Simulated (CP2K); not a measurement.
# GeSi2H6F (SMILES [F][Ge]([SiH3])[SiH3]): a chain of runs, part 2 of 3

CP2K 2026.2. The steps go on from the part before.

## 3. A structure relaxation at MNDO (run 2)

Contents of run.inp:

```
&FORCE_EVAL
   METHOD Quickstep
   &DFT
      MULTIPLICITY 2
      UKS T
      &QS
         METHOD MNDO
         EPS_DEFAULT 1.0E-10
         &SE
            &COULOMB
               CUTOFF [angstrom] 50
               RC_RANGE [angstrom] 0
            &END COULOMB
            &EXCHANGE
               CUTOFF [angstrom] 50
               RC_RANGE [angstrom] 0
            &END EXCHANGE
         &END SE
      &END QS
      &POISSON
         PERIODIC NONE
         POISSON_SOLVER ANALYTIC
      &END POISSON
      &SCF
         SCF_GUESS ATOMIC
         EPS_SCF 1.0E-07
         MAX_SCF 80
         ADDED_MOS 4
         &DIAGONALIZATION
            ALGORITHM STANDARD
         &END DIAGONALIZATION
         &MIXING
            METHOD DIRECT_P_MIXING
            ALPHA 0.4
         &END MIXING
      &END SCF
      &PRINT
         &MOMENTS
            PERIODIC F
            REFERENCE COM
            MAX_MOMENT 1
         &END MOMENTS
         &MULLIKEN OFF
         &END MULLIKEN
         &HIRSHFELD OFF
         &END HIRSHFELD
      &END PRINT
   &END DFT
   &SUBSYS
      &CELL
         ABC 20.9 21 19.7
         PERIODIC NONE
      &END CELL
      &COORD
         SCALED T
         F    0.54569818   0.45431621   0.59292766
         Ge   0.53189565   0.47382098   0.50498391
         Si   0.54766120   0.58155907   0.48674025
         Si   0.42552081   0.44967545   0.48251939
         H    0.53660856   0.59679240   0.41505497
         H    0.50613967   0.61913050   0.53136970
         H    0.61729278   0.59712574   0.50427325
         H    0.41648158   0.38086950   0.49206959
         H    0.41205641   0.46438912   0.40707234
         H    0.38270722   0.48446707   0.52323340
      &END COORD
   &END SUBSYS
&END FORCE_EVAL
&MOTION
   &GEO_OPT
      OPTIMIZER LBFGS
      MAX_ITER 100
      MAX_FORCE 4.5E-04
      RMS_FORCE 3.0E-04
   &END GEO_OPT
   &PRINT
      &TRAJECTORY
         &EACH
            GEO_OPT 1
         &END EACH
      &END TRAJECTORY
      &FORCES ON
         &EACH
            GEO_OPT 1
         &END EACH
      &END FORCES
      &RESTART OFF
      &END RESTART
      &RESTART_HISTORY OFF
      &END RESTART_HISTORY
   &END PRINT
&END MOTION
&GLOBAL
   PROJECT_NAME run
   RUN_TYPE GEO_OPT
   PRINT_LEVEL LOW
&END GLOBAL
```

Launch:

```sh
$ OMP_NUM_THREADS=1 cp2k.psmp -i run.inp > run.out 2>&1
```

What it wrote:

```text
CP2K| version string:                                       CP2K version 2026.2
 CP2K| Input file name                                                   run.inp

 GLOBAL| Basis set file name                                           BASIS_SET
 GLOBAL| Potential file name                                           POTENTIAL
 GLOBAL| Coordinate file name                                      __STD_INPUT__
 GLOBAL| Method name                                                        CP2K
 GLOBAL| Project name                                                        run
 GLOBAL| Run type                                                        GEO_OPT
 GLOBAL| FFT library                                                       FFTW3
 GLOBAL| Diagonalization library                                       ScaLAPACK
 GLOBAL| Global print level                                                  LOW
 GLOBAL| Total number of message passing processes                             1
 GLOBAL| Number of threads for this process                                    1
 GLOBAL| CPU model name                                 Intel(R) Xeon(R) 6975P-C

 GENERATE|  Preliminary Number of Bonds generated:                             0
 GENERATE|  Achieved consistency in connectivity generation.

                                   2008 - 2015

 SEMIEMPIRICAL|                             Coulomb Integral cutoff/taper values
 SEMIEMPIRICAL| Cutoff [a.u.]                                             94.486
 SEMIEMPIRICAL| Taper  [a.u.]                                             94.486
 SEMIEMPIRICAL| Range  [a.u.]                                              0.000

 SEMIEMPIRICAL|                            Exchange Integral cutoff/taper values
 SEMIEMPIRICAL| Cutoff [a.u.]                                             94.486
 SEMIEMPIRICAL| Taper  [a.u.]                                             94.486
 SEMIEMPIRICAL| Range  [a.u.]                                              0.000

 TOTAL NUMBERS AND MAXIMUM NUMBERS

  Total number of            - Atomic kinds:                                   4
                             - Atoms:                                         10
                             - Shell sets:                                    14
                             - Shells:                                        14
                             - Primitive Cartesian functions:                 84
                             - Cartesian basis functions:                     22
                             - Spherical basis functions:                     22

  Maximum angular momentum of the orbital basis functions:                     1

 SCF PARAMETERS         Density guess:                                    ATOMIC
                        --------------------------------------------------------
                        max_scf:                                              80
                        max_scf_history:                                       0
                        max_diis:                                              4
                        --------------------------------------------------------
                        eps_scf:                                        1.00E-07
                        eps_scf_history:                                0.00E+00
                        eps_diis:                                       1.00E-01
                        eps_eigval:                                     1.00E-05
                        --------------------------------------------------------
                        level_shift [a.u.]:                             0.000000
                        added MOs                                         4    4
                        --------------------------------------------------------
                        Mixing method:                           DIRECT_P_MIXING
                        --------------------------------------------------------
                        No outer SCF

 *******************************************************************************
 ***                     STARTING GEOMETRY OPTIMIZATION                      ***
 ***                                 L-BFGS                                  ***
 *******************************************************************************

 L-BFGS| RUNNING THE L-BFGS-B CODE
 L-BFGS| Machine precision = 2.220D-16

 L-BFGS| N =           30    M =            5
 L-BFGS| This problem is unconstrained.

 L-BFGS| At X0         0 variables are exactly at the bounds

 --------------------------
 OPTIMIZATION STEP:      1
 --------------------------

 Extrapolation method: initial_guess

 Spin 1

 Number of electrons:                                                         13
 Number of occupied orbitals:                                                 13
 Number of molecular orbitals:                                                17

 Spin 2

 Number of electrons:                                                         12
 Number of occupied orbitals:                                                 12
 Number of molecular orbitals:                                                16

 Number of orbital functions:                                                 22
 Number of independent orbital functions:                                     22

 SCF WAVEFUNCTION OPTIMIZATION

[... 116 lines left out ...]
  Total energy [eV]:                                         -815.05477522380158
[... 71 lines left out ...]
 SE_DIPOLE| Moment [a.u.]           0.08360376      -0.18623237       0.90749706
[... 29 lines left out ...]
 OPT| RMS gradient is converged                                               NO
[... 87 lines left out ...]
 OPT| Maximum step size is converged                                          NO
[... 86 lines left out ...]
 SE_DIPOLE| Dipole type                                             non-periodic
[... 29 lines left out ...]
 OPT| Convergence limit for RMS gradient                            0.0003000000
[... 81 lines left out ...]
 OPT| Convergence limit for maximum step size                       0.0030000000
[... 78 lines left out ...]
  Heat of formation [kcal/mol]:                               -11.47248841697603
[... 28 lines left out ...]
 OPT| Maximum gradient is converged                                           NO
[... 76 lines left out ...]
 OPT| Total energy [hartree]                                      -30.0700508791
[... 87 lines left out ...]
  Total energy [eV]:                                         -818.23644566390919
[... 73 lines left out ...]
 SE_DIPOLE| Moment [a.u.]           0.18654015      -0.17258044       0.82546579
[... 29 lines left out ...]
 OPT| RMS gradient is converged                                               NO
[... 80 lines left out ...]
 OPT| Maximum step size is converged                                          NO
[... 77 lines left out ...]
 SE_DIPOLE| Dipole type                                             non-periodic
[... 29 lines left out ...]
 OPT| Convergence limit for RMS gradient                            0.0003000000
[... 82 lines left out ...]
 OPT| Convergence limit for maximum step size                       0.0030000000
[... 72 lines left out ...]
  Heat of formation [kcal/mol]:                               -13.57226513683926
[... 28 lines left out ...]
 OPT| Maximum gradient is converged                                           NO
[... 78 lines left out ...]
 OPT| Total energy [hartree]                                      -30.0720240014
[... 75 lines left out ...]
  Total energy [eV]:                                         -818.30985384980954
[... 30 lines left out ...]
 OPT| Convergence limit for maximum gradient                        0.0004500000
[... 68 lines left out ...]
 SE_DIPOLE| Derivative [a.u.]       0.00000000       0.00000000       0.00000000
[... 77 lines left out ...]
  *** SCF run converged in    20 steps ***
[... 34 lines left out ...]
 OPT| RMS step size is converged                                              NO
[... 73 lines left out ...]
 SE_DIPOLE| Moment [Debye]          1.05247281      -0.87485113       1.41821192
[... 55 lines left out ...]
  Step     Update method      Time    Convergence         Total energy    Change
[... 59 lines left out ...]
 OPT| Convergence limit for RMS step size                           0.0015000000
[... 68 lines left out ...]
 SE_DIPOLE| Moment [a.u.]           0.40127468      -0.39342394       0.57851253
[... 29 lines left out ...]
 OPT| RMS gradient is converged                                               NO
[... 76 lines left out ...]
 OPT| Maximum step size is converged                                          NO
[... 71 lines left out ...]
 SE_DIPOLE| Dipole type                                             non-periodic
[... 29 lines left out ...]
 OPT| Convergence limit for RMS gradient                            0.0003000000
[... 74 lines left out ...]
 OPT| Convergence limit for maximum step size                       0.0030000000
[... 68 lines left out ...]
  Heat of formation [kcal/mol]:                               -14.70031348957814
[... 28 lines left out ...]
 OPT| Maximum gradient is converged                                           NO
[... 75 lines left out ...]
 OPT| Total energy [hartree]                                      -30.0735869964
[... 71 lines left out ...]
  Total energy [eV]:                                         -818.34419038953479
[... 30 lines left out ...]
 OPT| Convergence limit for maximum gradient                        0.0004500000
[... 66 lines left out ...]
 SE_DIPOLE| Derivative [a.u.]       0.00000000       0.00000000       0.00000000
[... 1 line left out ...]
 ENERGY| Total FORCE_EVAL ( QS ) energy [hartree]            -30.073599979686392

 L-BFGS| At iterate   25    f= -3.00736D+01    |proj g|=  3.71256D-04

 OPT| **************************************************************************
 OPT| Step number                                                             25
 OPT| Optimization method                                                  LBFGS
 OPT| Total energy [hartree]                                      -30.0735999797
 OPT| Effective energy change [hartree]                            -0.0000030357
 OPT| Decrease in energy                                                     YES
 OPT| Used time [s]                                                        0.035
 OPT|
 OPT| Maximum step size                                             0.0014165546
 OPT| Convergence limit for maximum step size                       0.0030000000
 OPT| Maximum step size is converged                                         YES
 OPT|
 OPT| RMS step size                                                 0.0007868739
 OPT| Convergence limit for RMS step size                           0.0015000000
 OPT| RMS step size is converged                                             YES
 OPT|
 OPT| Maximum gradient                                              0.0003712558
 OPT| Convergence limit for maximum gradient                        0.0004500000
 OPT| Maximum gradient is converged                                          YES
 OPT|
 OPT| RMS gradient                                                  0.0001685735
 OPT| Convergence limit for RMS gradient                            0.0003000000
 OPT| RMS gradient is converged                                              YES
 OPT| **************************************************************************
 OPT| Estimated peak process memory after this step [MiB]                    189

 *******************************************************************************
 ***                    GEOMETRY OPTIMIZATION COMPLETED                      ***
 *******************************************************************************

 write_final_structure: Optimization converged, writing XYZ file gladly:
  run-FINAL-1_25.xyz

 write_final_structure: Optimization converged, writing CIF file gladly:
  run-FINAL-1_25.cif

 write_final_structure: Done!

                    Reevaluating energy at the minimum

 Extrapolation method: ASPC

 Spin 1

 Number of electrons:                                                         13
 Number of occupied orbitals:                                                 13
 Number of molecular orbitals:                                                17

 Spin 2

 Number of electrons:                                                         12
 Number of occupied orbitals:                                                 12
 Number of molecular orbitals:                                                16

 Number of orbital functions:                                                 22
 Number of independent orbital functions:                                     22

 SCF WAVEFUNCTION OPTIMIZATION

  Step     Update method      Time    Convergence         Total energy    Change
  ------------------------------------------------------------------------------
     1 P_Mix/Diag. 0.40E+00    0.0     0.00046085       -30.0735940764 -3.01E+01
     2 P_Mix/Diag. 0.40E+00    0.0     0.00037361       -30.0735957927 -1.72E-06
     3 DIIS/Diag.  0.37E-04    0.0     0.00053328       -30.0735970856 -1.29E-06
     4 DIIS/Diag.  0.23E-04    0.0     0.00006236       -30.0735999552 -2.87E-06
     5 DIIS/Diag.  0.36E-04    0.0     0.00004163       -30.0735999164  3.88E-08
     6 DIIS/Diag.  0.27E-04    0.0     0.00012918       -30.0735999439 -2.75E-08
     7 DIIS/Diag.  0.67E-06    0.0     0.00000312       -30.0735999796 -3.57E-08
     8 DIIS/Diag.  0.35E-06    0.0     0.00000249       -30.0735999797 -3.54E-11
     9 DIIS/Diag.  0.22E-06    0.0     0.00000149       -30.0735999797 -1.62E-11
    10 DIIS/Diag.  0.14E-06    0.0     0.00000040       -30.0735999797 -5.43E-12
    11 DIIS/Diag.  0.12E-06    0.0     0.00000043       -30.0735999797 -9.27E-13
    12 DIIS/Diag.  0.88E-07    0.0     0.00000045       -30.0735999797 -7.50E-13
    13 DIIS/Diag.  0.11E-06    0.0     0.00000036       -30.0735999797  5.72E-13
    14 DIIS/Diag.  0.86E-07    0.0     0.00000015       -30.0735999797 -6.25E-13
    15 DIIS/Diag.  0.76E-07    0.0     0.00000010       -30.0735999797 -2.20E-13

  *** SCF run converged in    15 steps ***

  Core-core repulsion energy [eV]:                           1216.60325672592876
  Core Hamiltonian energy [eV]:                             -1281.60911434085301
  Two-electron integral energy [eV]:                        -1506.67683076165736
  Electronic energy [eV]:                                   -2034.94752972168180

  Total energy [eV]:                                         -818.34427299575282

  Atomic reference energy [eV]:                               817.70606793876254
  Heat of formation [kcal/mol]:                               -14.71735940933868

 SE_DIPOLE| Dipole type                                             non-periodic
 SE_DIPOLE| Moment [a.u.]           0.48045154      -0.45863566       0.53952926
 SE_DIPOLE| Moment [Debye]          1.22118588      -1.16573547       1.37134647
 SE_DIPOLE| Derivative [a.u.]       0.00000000       0.00000000       0.00000000

 ENERGY| Total FORCE_EVAL ( QS ) energy [hartree]            -30.073599979685760

 MEMORY| Estimated peak process memory [MiB]                                 189

 -------------------------------------------------------------------------------
 -                                                                             -
 -                                T I M I N G                                  -
 -                                                                             -
 -------------------------------------------------------------------------------
 SUBROUTINE                       CALLS  ASD         SELF TIME        TOTAL TIME
                                MAXIMUM       AVERAGE  MAXIMUM  AVERAGE  MAXIMUM
 CP2K                                 1  1.0    0.003    0.003    1.316    1.316
 cp_geo_opt                           1  2.0    0.000    0.000    1.310    1.310
 geoopt_lbfgs                         1  3.0    0.000    0.000    1.310    1.310
 cp_eval_at                          29  5.0    0.003    0.003    1.302    1.302
 cp_opt_gopt_step                    25  4.0    0.003    0.003    1.279    1.279
 qs_forces                           28  6.0    0.002    0.002    1.270    1.270
 qs_energies                         29  6.9    0.001    0.001    1.252    1.252
 scf_env_do_scf                      29  7.9    0.001    0.001    1.193    1.193
 scf_env_do_scf_inner_loop          631  9.0    0.023    0.023    1.192    1.192
 qs_scf_new_mos                     631 10.0    0.005    0.005    0.898    0.898
 calculate_dm_sparse               1318 11.0    0.003    0.003    0.555    0.555
 cp_dbcsr_plus_fm_fm_t             1318 12.0    0.007    0.007    0.550    0.550
 dbcsr_multiply_generic            1318 13.0    0.025    0.025    0.414    0.414
 rebuild_ks_matrix                  659 10.8    0.001    0.001    0.243    0.243
 build_se_fock_matrix               659 11.8    0.004    0.004    0.243    0.243
 -------------------------------------------------------------------------------

 -------------------------------------------------------------------------------
```

Run time: 2.1 s. Hardware: 1 thread of Intel Xeon 6975P-C (Granite Rapids), shared host; peak memory 0.19 GiB.

The path in brief:

```csv
step,energy from the first frame kept (eV),largest force (eV/Å)
1,0.0000,1.9288
3,-0.1948,0.5891
5,-0.2468,0.2450
7,-0.3020,0.2692
9,-0.3178,0.2182
11,-0.3379,0.2685
13,-0.3531,0.1889
15,-0.3683,0.1275
17,-0.3749,0.1747
19,-0.3811,0.1043
21,-0.3860,0.1048
23,-0.3872,0.0866
25,-0.3876,0.0243
26,-0.3876,0.0243
```

After the run. Bond lengths: F1–Ge2 1.741 Å, Ge2–Si3 2.327 Å, Ge2–Si4 2.326 Å, Si3–H5 1.377 Å, Si3–H6 1.376 Å, Si3–H7 1.373 Å, Si4–H8 1.374 Å, Si4–H9 1.377 Å, Si4–H10 1.377 Å. Some angles: F1–Ge2–Si3 115.9°, F1–Ge2–Si4 115.9°, Si3–Ge2–Si4 128.2°, Ge2–Si3–H5 109.2°, Ge2–Si3–H6 110.4°, Ge2–Si3–H7 112.4°, Ge2–Si4–H8 112.3°, Ge2–Si4–H9 109.0°, Ge2–Si4–H10 110.3°, H5–Si3–H6 107.8°.

(Continued in part 3 of 3.)
